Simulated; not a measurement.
A first try at an atomisation energy of ClH3S2Si, SMILES S[SiH](S)Cl, using the program, Python API.

Run as a notebook:

```python
from collections import Counter

import dft as az
```

```python
XC = "R2SCAN0"
```

```python
def total_energy(molecule, charge=0, unpaired=0):
    calc = molecule.calculation().functional(XC)
    if charge:
        calc = calc.charge(charge)
    if unpaired:
        calc = calc.spin("collinear", total=unpaired)
    report = calc.run().report
    if report["published_state_doubts"]:
        print("  doubts:", report["published_state_doubts"])
    return report["free_energy_ev"]

geometry_ang = [
    ("S", [-0.6991, 1.2526, -1.4159]),
    ("Si", [-0.0123, 0.0734, 0.1538]),
    ("S", [1.8718, -0.7016, -0.3827]),
    ("Cl", [-1.2286, -1.4624, 0.4651]),
    ("H", [-1.9771, 1.4442, -0.9427]),
    ("H", [0.0797, 0.874, 1.4091]),
    ("H", [2.0269, -1.5481, 0.6677]),
]
molecule = az.Crystal.molecule()
for symbol, xyz in geometry_ang:
    molecule = molecule.atom(symbol, xyz)
```

```python
# Hund ground states
unpaired = {"S": 2, "Si": 2, "Cl": 1, "H": 1}
counts = Counter(site.symbol for site in molecule.cartesian_sites)
atom_energy = {s: total_energy(az.Crystal.molecule().atom(s, (0, 0, 0)), 0, unpaired[s]) for s in counts}
whole = total_energy(molecule, 0, 0)
for s, e in atom_energy.items():
    print(f"{s:2s} x{counts[s]}  {e:14.5f} eV")
print(f"ClH3S2Si: {whole:.5f} eV")
split = sum(counts[s] * e for s, e in atom_energy.items()) - whole
print(f"atomisation energy (no zero-point term): {23.060548 * split:.1f} kcal/mol, {split / sum(counts.values()):.3f} eV an atom")
```

    Traceback (most recent call last):
      File "<cell 4>", line 4, in <module>
        atom_energy = {s: total_energy(az.Crystal.molecule().atom(s, (0, 0, 0)), 0, unpaired[s]) for s in counts}
                          ~~~~~~~~~~~~^^^^^^^^^^^^^^^^^^^^^^^^^^^^^^^^^^^^^^^^^^^^^^^^^^^^^^^^^^
      File "<cell 3>", line 7, in total_energy
        report = calc.run().report
                 ~~~~~~~~^^
      ...
    dft.RefusalError: crystal.periodic: [false, false, false] — plane waves serve no molecule in free space; run it in a periodic box (the manual's SCF settings, § Molecules in a box). Leave crystal.periodic out and type crystal.lattice, kpoints, scf.occupations.method, an open shell's moments and, for an ion, output.charged_corrections. Or set basis.gaussian

Find the fault and give the corrected session.

The fault: no basis is stated. The change:

```diff
--- before
+++ after
@@
 # %%
+BASIS_SET = "6-31G*"
 XC = "R2SCAN0"
@@
 def total_energy(molecule, charge=0, unpaired=0):
-    calc = molecule.calculation().functional(XC)
+    calc = molecule.calculation().basis(gaussian=BASIS_SET).functional(XC)
     if charge:
```

Run as a notebook:

(earlier cells as before)

```python
BASIS_SET = "6-31G*"
XC = "R2SCAN0"
```

```python
def total_energy(molecule, charge=0, unpaired=0):
    calc = molecule.calculation().basis(gaussian=BASIS_SET).functional(XC)
    if charge:
        calc = calc.charge(charge)
    if unpaired:
        calc = calc.spin("collinear", total=unpaired)
    report = calc.run().report
    if report["published_state_doubts"]:
        print("  doubts:", report["published_state_doubts"])
    return report["free_energy_ev"]

geometry_ang = [
    ("S", [-0.6991, 1.2526, -1.4159]),
    ("Si", [-0.0123, 0.0734, 0.1538]),
    ("S", [1.8718, -0.7016, -0.3827]),
    ("Cl", [-1.2286, -1.4624, 0.4651]),
    ("H", [-1.9771, 1.4442, -0.9427]),
    ("H", [0.0797, 0.874, 1.4091]),
    ("H", [2.0269, -1.5481, 0.6677]),
]
molecule = az.Crystal.molecule()
for symbol, xyz in geometry_ang:
    molecule = molecule.atom(symbol, xyz)
```

```python
# Hund ground states
unpaired = {"S": 2, "Si": 2, "Cl": 1, "H": 1}
counts = Counter(site.symbol for site in molecule.cartesian_sites)
atom_energy = {s: total_energy(az.Crystal.molecule().atom(s, (0, 0, 0)), 0, unpaired[s]) for s in counts}
whole = total_energy(molecule, 0, 0)
for s, e in atom_energy.items():
    print(f"{s:2s} x{counts[s]}  {e:14.5f} eV")
print(f"ClH3S2Si: {whole:.5f} eV")
split = sum(counts[s] * e for s, e in atom_energy.items()) - whole
print(f"atomisation energy (no zero-point term): {23.060548 * split:.1f} kcal/mol, {split / sum(counts.values()):.3f} eV an atom")
```

    S  x2    -10831.69893 eV
    Si x1     -7872.81705 eV
    Cl x1    -12519.61621 eV
    H  x3       -13.55743 eV
    ClH3S2Si: -42117.28262 eV
    atomisation energy (no zero-point term): 479.2 kcal/mol, 2.968 eV an atom

Total energies depend on the basis set; only differences at equal settings carry meaning. The geometry is a force-field or estimated start, not a minimum of this method, and the basis set is short of its limit. All parts are taken at fixed geometry, without zero-point energy. It ran for 10 s on 1 thread of Arm Neoverse V1 (shared host), peak memory 0.24 GiB.

(Lines on the test bed's own set-up are left out of the output.)
